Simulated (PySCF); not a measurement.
# C7H5O3−: a tour of settings, part 2 of 2

PySCF 2.14.0. Atoms count from 0.

**6. Excited states and response: HF/pcSseg-0**

The job: settings as JSON, then the geometry in Å.

```
{"job": {"kind": "uv", "xc": "HF", "basis": "pcSseg-0", "nstates": 6, "ntriplets": 5, "tda": false}, "charge": -1, "multiplicity": 1}
O      3.494022    -0.017279    -1.926443
C      2.458293     0.227022    -1.352632
O      1.488545    -0.649128    -1.238973
C      0.380387    -0.333707    -0.426795
C     -0.867164    -0.662651    -0.903279
C     -1.997615    -0.442312    -0.130309
C     -1.836815     0.107506     1.135887
C     -0.595077     0.430226     1.622230
C      0.607046     0.240548     0.872818
O      1.751829     0.537199     1.294926
H      2.242386     1.226737    -0.935512
H     -0.947121    -1.094500    -1.893612
H     -2.979090    -0.697808    -0.506665
H     -2.713342     0.283367     1.752711
H     -0.490696     0.852770     2.613738
```

With the program's defaults for keys left out, this is: TDDFT HF/pcSseg-0, vertical, gas phase, core orbitals frozen in the response.

What it wrote:

```text
final grid: 138944 points
cycle   1  E = -491.0407081028  dE =  3.055e+00  |g| = 1.052e+00  |ddm| = 4.535e+00
cycle   2  E = -491.1863520336  dE = -1.456e-01  |g| = 8.251e-01  |ddm| = 2.482e+00
cycle   3  E = -491.3121142399  dE = -1.258e-01  |g| = 8.914e-02  |ddm| = 1.175e+00
cycle   4  E = -491.3154043598  dE = -3.290e-03  |g| = 4.089e-02  |ddm| = 1.984e-01
cycle   5  E = -491.3159232816  dE = -5.189e-04  |g| = 1.259e-02  |ddm| = 6.783e-02
cycle   6  E = -491.3160782154  dE = -1.549e-04  |g| = 6.552e-03  |ddm| = 4.763e-02
cycle   7  E = -491.3161236943  dE = -4.548e-05  |g| = 2.516e-03  |ddm| = 2.940e-02
cycle   8  E = -491.3161286575  dE = -4.963e-06  |g| = 1.049e-03  |ddm| = 8.477e-03
cycle   9  E = -491.3161295404  dE = -8.830e-07  |g| = 4.049e-04  |ddm| = 3.290e-03
cycle  10  E = -491.3161296766  dE = -1.362e-07  |g| = 1.293e-04  |ddm| = 1.347e-03
cycle  11  E = -491.3161296924  dE = -1.583e-08  |g| = 5.435e-05  |ddm| = 4.521e-04
cycle  12  E = -491.3161296946  dE = -2.144e-09  |g| = 2.123e-05  |ddm| = 1.825e-04
cycle  13  E = -491.3161296949  dE = -3.150e-10  |g| = 6.962e-06  |ddm| = 7.680e-05
converged SCF energy = -491.3161296949

Static polarisability (au): isotropic 72.506, principal 33.809 77.796 105.912

Singlet excitations
state   eV       nm        f      main configurations
  1   5.1349    241.5   0.15014   H->L 0.93
  2   6.0170    206.1   0.12556   H->L+1 0.76, H-1->L 0.14
  3   6.3269    196.0   0.01647   H-4->L+3 0.25, H-3->L+3 0.19, H-4->L+2 0.16
  4   6.6646    186.0   0.00021   H-2->L+1 0.83, H-2->L+9 0.13
  5   7.0480    175.9   0.00158   H->L+2 0.71, H->L+3 0.21
  6   7.5044    165.2   0.08387   H->L+3 0.65, H->L+2 0.18

Triplet excitations (Tamm-Dancoff, eV): 3.6739 3.7146 4.6731 5.7195 5.8198
```

Wall time 16 s (1 thread, shared host).

Frontier orbitals and where they lie:

| orbital | eV | atoms |
| --- | --- | --- |
| HOMO−3 | -8.02 | O0 27 %, O9 20 %, C5 16 % |
| HOMO−2 | -5.88 | O9 72 %, C7 8 %, C3 8 % |
| HOMO−1 | -5.48 | C4 26 %, C7 25 %, C6 23 % |
| HOMO | -2.98 | O9 28 %, C5 26 %, C3 19 % |
| LUMO | 7.80 | C4 24 %, C7 23 %, C6 22 % |
| LUMO+1 | 8.83 | C8 29 %, C5 29 %, C4 14 % |
| LUMO+2 | 9.05 | C1 22 %, H13 14 %, H12 13 % |

With each of the 6 states as a Gaussian band of 0.4 eV half-width at 1/e, the curve within the window shown has maxima at 241 nm (ε 6,100), 206 nm (ε 5,500), 165 nm (ε 3,400) L/(mol cm). Beyond the last state computed it falls off for lack of states. The curve at chosen wavelengths:

| nm | ε (L/mol/cm) |
| --- | --- |
| 159 | 1937 |
| 164 | 3328 |
| 168 | 3143 |
| 173 | 1773 |
| 177 | 852 |
| 182 | 472 |
| 186 | 749 |
| 191 | 1793 |
| 195 | 3081 |
| 200 | 4706 |
| 205 | 5494 |
| 209 | 5247 |
| 214 | 4267 |
| 218 | 3549 |
| 223 | 3353 |
| 227 | 3839 |
| 232 | 4896 |
| 237 | 5825 |
| 241 | 6118 |
| 246 | 5779 |
| 250 | 5049 |
| 255 | 3853 |
| 259 | 2885 |
| 264 | 1852 |
| 268 | 1225 |
| 273 | 685 |

Leading natural transition orbitals of singlet state 1: the hole lies on C5 23 %; O9 21 %; C3, C7 about 16 % each; the particle on 4 C atoms about 19 % each.

Ground-state properties from the same run:

| property | computed |
| --- | --- |
| polarisability (Å³) | 10.74 |
| HOMO–LUMO gap (eV) | 10.78 |
| −ε(HOMO) (eV) | 2.98 |

The fields below are evaluated on a grid from the run's orbitals.

Frontier orbitals at HF/pcSseg-0, with the share of their density that lies nearest to each atom:

| orbital | energy (eV) | lies on |
| --- | --- | --- |
| HOMO | -2.98 | O9 26 %; C5 21 %; C3, C7 about 16 % each |
| LUMO | 7.80 | 4 C atoms about 18 % each |

ELF in a plane through or near 13 of the atoms.

Values, 10 rows by 14 columns:
```
0.00 0.00 0.00 0.00 0.00 0.00 0.00 0.00 0.00 0.00 0.00 0.00 0.00 0.00
0.00 0.00 0.00 0.00 0.00 0.00 0.00 0.01 0.00 0.00 0.00 0.00 0.00 0.00
0.00 0.00 0.00 0.00 0.00 0.00 0.80 1.00 0.04 0.35 0.46 0.00 0.00 0.00
0.00 0.00 0.04 0.15 0.12 0.50 0.08 0.88 0.39 0.98 0.99 0.02 0.00 0.00
0.00 0.09 0.78 0.76 0.53 0.78 0.39 0.81 0.67 0.59 0.09 0.00 0.00 0.00
0.00 0.07 0.77 0.72 0.29 0.11 0.77 0.45 0.39 0.31 0.98 0.91 0.00 0.00
0.00 0.00 0.02 0.05 0.07 0.71 0.76 0.68 0.87 0.32 0.71 0.64 0.00 0.00
0.00 0.00 0.00 0.00 0.03 0.79 0.89 0.05 0.99 0.90 0.01 0.00 0.00 0.00
0.00 0.00 0.00 0.00 0.00 0.16 0.38 0.00 0.79 0.42 0.00 0.00 0.00 0.00
0.00 0.00 0.00 0.00 0.00 0.00 0.00 0.00 0.00 0.00 0.00 0.00 0.00 0.00
```
The map spans 13.2 Å across and 10.0 Å up, centred on the molecule. Atoms in the plane (x, y in Å): O0 (-4.0, 0.3), C1 (-2.8, 0.1), C3 (-0.5, 0.4), C4 (0.4, 1.3), C5 (1.8, 1.0), C6 (2.1, -0.3), C7 (1.2, -1.3), C8 (-0.2, -1.1), O9 (-1.1, -1.9), H11 (0.1, 2.4), H12 (2.5, 1.8), H13 (3.2, -0.6), H14 (1.5, -2.3).

log10 of the density (e/Å³) in the same plane.

Ten even steps from ' ' (-4.0) to '@' (1.8):
```
                                                        
                                                        
                        ....::....                      
                      ..::====--::::::::..              
                    ..::==++++++==--------..            
          ......::------++**##**++++++++==--..          
      ..::------==++++==++**##**********++--::          
    ::--++**++++++**##****##@@########**++--::          
    --++**####****############**######**++--::..        
    --++**@@%%##%%####**####**++**####**++==--..        
    --==**####******++****##**++**##%%##**++==::        
    ::--++++++++**++++++**####**########**++==::        
      ..::----====++**####%%####@@##**++++==--..        
          ....::--++##%%%%******####++==----::          
              ..--++**####**++**####++==--..            
                ::--++++++++====++++==--::              
                  ::--====--::--====--::..              
                      ....    ..::::..                  
                                                        
                                                        
```
The map spans 13.2 Å across and 10.0 Å up, centred on the molecule. Atoms in the plane (x, y in Å): O0 (-4.0, 0.3), C1 (-2.8, 0.1), C3 (-0.5, 0.4), C4 (0.4, 1.3), C5 (1.8, 1.0), C6 (2.1, -0.3), C7 (1.2, -1.3), C8 (-0.2, -1.1), O9 (-1.1, -1.9), H11 (0.1, 2.4), H12 (2.5, 1.8), H13 (3.2, -0.6), H14 (1.5, -2.3).

On the surface of density 0.002 e/bohr³ the electrostatic potential runs from -6.57 V near O9 to -2.17 V near H13.

**7. What came out**

What follows sums up all 2 parts.

| quantity | value |
| --- | --- |
| largest coupling of the table (PBE0/ANO-RCC-VDZP) | 1J(C,H) C1–H10, 202.6 Hz |
| 13C shifts against TMS (WP04/IGLO-II) | 168.9, 168.0, 152.4, 127.8, 124.7, 120.5, 98.9 ppm |
| 1H shifts against TMS (WP04/IGLO-II) | 8.77, 6.22, 6.16, 6.01, 5.01 ppm |
| 17O shifts against H2O (WP04/IGLO-II) | 388.9, 287.8, 237.0 ppm |
| lowest singlet (HF/pcSseg-0) | 5.13 eV (241 nm), f = 0.150 |
| lowest triplet | 3.67 eV |
| property runs in this session | 5, of which 1 failed and 1 gave unsound results |

Single values in the summary come from the first run of each kind that ended normally (PBE0/ANO-RCC-VDZP; WP04/IGLO-II; HF/pcSseg-0), which need not be the best level. Of the pairs tabulated at PBE0/ANO-RCC-VDZP, C1–H10 couples most strongly (202.6 Hz; Fermi contact 201.9 Hz). Couplings across rotatable bonds belong to this one conformer; where others are populated, the observed values are averages. At WP04/IGLO-II: Shielding is most anisotropic at O0 (span 627 ppm, paramagnetic term -465 ppm). NICS(1)zz of -18 ppm above the planar ring from C3 marks a diatropic (aromatic) ring current. The lowest singlet, at 5.13 eV, is HOMO→LUMO 0.93 and is bright. The lowest triplet lies 1.46 eV below the lowest singlet (triplets in Tamm-Dancoff, singlets in full TDDFT). The lowest singlet lies above −ε(HOMO); no detachment energy was computed, so the anion's states may not be bound. Couplings from bases without tight functions are rough.
